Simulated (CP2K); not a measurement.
# C3H5BO (SMILES OC1BC=C1): IPEA1-xTB

Aim: the energy difference between two shapes of C3H5BO at IPEA1-xTB, from 2 runs. 

Program for the calculation: CP2K 2026.2.

### Step 1. The structure to begin with

The species is C3H5BO (10 atoms), meant as a singlet with charge 0. SMILES: `OC1BC=C1`. The shape is that of a GFN2-xTB optimisation. This is one conformer, not always the lowest.

Bond lengths: O1–C2 1.409 Å, C2–B3 1.608 Å, B3–C4 1.504 Å, C2–C5 1.501 Å, C4–C5 1.357 Å, O1–H6 0.963 Å, C2–H7 1.094 Å, B3–H8 1.160 Å, C4–H9 1.074 Å, C5–H10 1.081 Å. Some angles: O1–C2–B3 120.3°, O1–C2–C5 118.1°, B3–C2–C5 75.3°, C2–B3–C4 90.4°, B3–C4–C5 83.1°, C2–C5–C4 101.1°, O1–C2–H7 110.9°, B3–C2–H7 116.4°, C5–C2–H7 111.5°, C2–O1–H6 109.6°.

### Step 2. Energy and forces at IPEA1-xTB

Input file run.inp:

```
&FORCE_EVAL
  METHOD Quickstep
  &DFT
    CHARGE 0
    MULTIPLICITY 1
    &QS
      METHOD XTB
      EPS_DEFAULT 1.0E-10
      &XTB
        GFN_TYPE TBLITE
        &TBLITE
          METHOD IPEA1
        &END TBLITE
        CHECK_ATOMIC_CHARGES F
      &END XTB
    &END QS
    &POISSON
      PERIODIC NONE
      POISSON_SOLVER ANALYTIC
    &END POISSON
    &SCF
      SCF_GUESS ATOMIC
      EPS_SCF 1.0E-06
      MAX_SCF 150
      ADDED_MOS 8
      &DIAGONALIZATION
        ALGORITHM STANDARD
      &END DIAGONALIZATION
      &MIXING
        METHOD DIRECT_P_MIXING
        ALPHA 0.4
      &END MIXING
      &SMEAR ON
        METHOD FERMI_DIRAC
        ELECTRONIC_TEMPERATURE [K] 300
      &END SMEAR
    &END SCF
    &PRINT
      &MOMENTS
        PERIODIC F
        REFERENCE COM
        MAX_MOMENT 1
      &END MOMENTS
      &MO ON
        ENERGIES T
        OCCUPATION_NUMBERS T
        NDIGITS 6
        &EACH
          QS_SCF 0
        &END EACH
        ADD_LAST NUMERIC
      &END MO
      &HIRSHFELD OFF
      &END HIRSHFELD
    &END PRINT
  &END DFT
  &SUBSYS
    &CELL
      ABC [angstrom] 11.4 11.2 11.3
      PERIODIC NONE
    &END CELL
    &COORD
      O     -0.916130    -0.933520    -1.410750
      C     -0.605250    -0.473880    -0.115350
      B      0.858660    -0.720860     0.503170
      C      0.892470     0.693210     1.013830
      C     -0.015400     0.898810     0.026210
      H     -1.744210    -0.537620    -1.703770
      H     -1.450820    -0.618340     0.563340
      H      1.687190    -1.472130     0.193730
      H      1.483700     1.414330     1.546810
      H     -0.190200     1.750000    -0.617200
    &END COORD
    &TOPOLOGY
      &CENTER_COORDINATES
      &END CENTER_COORDINATES
    &END TOPOLOGY
  &END SUBSYS
  &PRINT
    &FORCES ON
    &END FORCES
  &END PRINT
&END FORCE_EVAL
&GLOBAL
  PROJECT_NAME run
  RUN_TYPE ENERGY_FORCE
  PRINT_LEVEL MEDIUM
&END GLOBAL
```

Run with:

```
$ OMP_NUM_THREADS=1 cp2k.psmp run.inp > run.out
```

The log of the run:

```text
CP2K| version string:                                       CP2K version 2026.2
[...]
 GLOBAL| Method name                                                        CP2K
[...]
 GLOBAL| Run type                                                   ENERGY_FORCE
[...]
                             - Atoms:                                         10
[...]
                             - Spherical basis functions:                     35
[...]
 Number of electrons:                                                         26
[...]
  *** SCF run converged in    16 steps ***
[...]
  Fermi energy:                                                -0.28111212781926
[...]
 TB_DIPOLE| Moment [Debye]         -1.04992330       2.02709517       0.47607351
 TB_DIPOLE| Derivative [a.u.]       0.00000000       0.00000000       0.00000000
[...]
 ENERGY| Total FORCE_EVAL ( QS ) energy [hartree]            -16.260966055170229
 FORCES| Atomic forces [hartree/bohr]
 FORCES|   Atom     x               y               z               |f|
 FORCES|      1  7.73477083E-03  5.99176337E-03  1.34904706E-02   1.66649544E-02
 FORCES|      2 -1.08907702E-02 -1.75132809E-02 -1.15089283E-02   2.36173520E-02
 FORCES|      3 -6.43458761E-03 -5.88303941E-03 -2.80531565E-03   9.15881359E-03
 FORCES|      4  1.46392600E-02  8.55094230E-03  1.60232617E-02   2.33274830E-02
 FORCES|      5 -1.01770767E-02  1.71416165E-02 -1.23743440E-02   2.34634246E-02
 FORCES|      6 -3.73698759E-03 -1.05583376E-03 -2.43176958E-03   4.58185164E-03
 FORCES|      7 -2.96259917E-03  1.97798687E-03  6.16442875E-04   3.61516634E-03
 FORCES|      8  1.03504799E-02 -8.85043878E-03 -3.77711561E-03   1.41325618E-02
 FORCES|      9  4.01364755E-04  1.85177269E-03  3.10930328E-03   3.64114304E-03
 FORCES|     10  1.07614578E-03 -2.21148893E-03 -3.42005361E-04   2.48309096E-03
 FORCES| Sum     2.07082615E-16  5.50774704E-17  3.41632105E-16
 FORCES| Total atomic force                                       4.03273148E-16
[...]
```

Run time: 1.5 s. Hardware: 1 thread of Intel Xeon Platinum 8259CL at 2.50GHz (Skylake/Cascade Lake), shared host; peak memory 0.19 GiB.

### Step 3. The distorted shape

Input file gas.inp:

```
&GLOBAL
  PROJECT_NAME gas
  RUN_TYPE ENERGY_FORCE
  PRINT_LEVEL MEDIUM
&END GLOBAL
&FORCE_EVAL
  METHOD QUICKSTEP
  &DFT
    &QS
      METHOD XTB
      EPS_DEFAULT 1.0E-10
      &XTB
        GFN_TYPE TBLITE
        &TBLITE
          METHOD IPEA1
        &END TBLITE
        CHECK_ATOMIC_CHARGES F
      &END XTB
    &END QS
    &POISSON
      PERIODIC NONE
      POISSON_SOLVER ANALYTIC
    &END POISSON
    &SCF
      SCF_GUESS ATOMIC
      EPS_SCF 1.0E-06
      MAX_SCF 150
      ADDED_MOS 8
      &DIAGONALIZATION
        ALGORITHM STANDARD
      &END DIAGONALIZATION
      &MIXING
        METHOD DIRECT_P_MIXING
        ALPHA 0.4
      &END MIXING
      &SMEAR ON
        METHOD FERMI_DIRAC
        ELECTRONIC_TEMPERATURE [K] 300
      &END SMEAR
    &END SCF
    &PRINT
      &MOMENTS
        PERIODIC F
        REFERENCE COM
        MAX_MOMENT 1
      &END MOMENTS
      &MO ON
        ENERGIES T
        OCCUPATION_NUMBERS T
        NDIGITS 6
        &EACH
          QS_SCF 0
        &END EACH
        ADD_LAST NUMERIC
      &END MO
      &HIRSHFELD OFF
      &END HIRSHFELD
    &END PRINT
  &END DFT
  &SUBSYS
    &CELL
      ABC 11.3 11.2 11.2
      PERIODIC NONE
    &END CELL
    &COORD
      O     -0.729012    -0.981063    -1.342944
      C     -0.515526    -0.405800    -0.094874
      B      0.902990    -0.657842     0.461113
      C      0.976552     0.608388     1.124710
      C     -0.091377     0.999890     0.099063
      H     -1.691659    -0.487195    -1.597601
      H     -1.384409    -0.710298     0.518886
      H      1.576005    -1.537296     0.228738
      H      1.403493     1.341338     1.638063
      H     -0.190172     1.634170    -0.591331
    &END COORD
    &TOPOLOGY
      &CENTER_COORDINATES
      &END CENTER_COORDINATES
    &END TOPOLOGY
  &END SUBSYS
  &PRINT
    &FORCES ON
    &END FORCES
  &END PRINT
&END FORCE_EVAL
```

Run with:

```
$ OMP_NUM_THREADS=1 cp2k.psmp -i gas.inp -o gas.out
```

The log of the run:

```text
CP2K| version string:                                       CP2K version 2026.2
[...]
 GLOBAL| Method name                                                        CP2K
[...]
 GLOBAL| Run type                                                   ENERGY_FORCE
[...]
                             - Atoms:                                         10
[...]
                             - Spherical basis functions:                     35
[...]
 Number of electrons:                                                         26
[...]
  *** SCF run converged in    17 steps ***
[...]
  Fermi energy:                                                -0.33010691651775
[...]
 TB_DIPOLE| Moment [Debye]         -1.36018776       2.15957047       0.39632897
 TB_DIPOLE| Derivative [a.u.]       0.00000000       0.00000000       0.00000000
[...]
 ENERGY| Total FORCE_EVAL ( QS ) energy [hartree]            -16.171421808400286
 FORCES| Atomic forces [hartree/bohr]
 FORCES|   Atom     x               y               z               |f|
 FORCES|      1 -1.05442334E-01  7.52724292E-02 -3.46175120E-02   1.34098458E-01
 FORCES|      2 -5.45061325E-02 -4.73635304E-02  2.45742550E-03   7.22513767E-02
 FORCES|      3  9.48875384E-03 -3.16573369E-02  1.03972268E-02   3.46457177E-02
 FORCES|      4 -9.72507043E-02  3.98799848E-02 -8.08402875E-02   1.32601903E-01
 FORCES|      5  9.12499615E-02 -1.63707331E-01  1.62696413E-01   2.48186963E-01
 FORCES|      6  8.54501045E-02 -5.66701180E-02  2.60987030E-03   1.02567217E-01
 FORCES|      7  5.43491800E-03  9.11012629E-03  9.00406350E-03   1.39142335E-02
 FORCES|      8  2.92489123E-02 -2.36841935E-02 -1.15334800E-02   3.93631942E-02
 FORCES|      9  4.90515205E-02  6.46069666E-02  6.00796129E-02   1.00943904E-01
 FORCES|     10 -1.27250001E-02  1.34213003E-01 -1.20253333E-01   1.80654144E-01
 FORCES| Sum     1.73472348E-18  2.49800181E-16 -2.35922393E-16
 FORCES| Total atomic force                                       3.43602263E-16
[...]
```

It took 1.7 s on 1 thread of Intel Xeon Platinum 8259CL at 2.50GHz (Skylake/Cascade Lake), shared host; peak memory 0.19 GiB.

### Step 4. What came out

At IPEA1-xTB:

| quantity | value |
| --- | --- |
| first shape: total energy | -16.26097 Eh |
| first shape: dipole moment (from atomic charges alone) | 2.33 D |
| first shape: HOMO energy | -12.13 eV |
| first shape: LUMO energy | -6.75 eV |
| first shape: HOMO–LUMO gap | 5.38 eV |
| first shape: largest force on an atom | 1.214 eV/Å |
| distorted shape: total energy | -16.17142 Eh |
| distorted shape: dipole moment (from atomic charges alone) | 2.58 D |
| distorted shape: HOMO energy | -12.08 eV |
| distorted shape: LUMO energy | -8.09 eV |
| distorted shape: HOMO–LUMO gap | 3.99 eV |
| distorted shape: largest force on an atom | 12.762 eV/Å |
| energy change with the atoms displaced | 2.437 eV |

**Reading.** With the atoms displaced the energy rises by 2.44 eV (235 kJ/mol). The first shape isn't relaxed at this level, so the change isn't measured from a minimum. The largest force (first shape) is 1.21 eV/Å: the shape isn't a stationary point for this species at this level. 
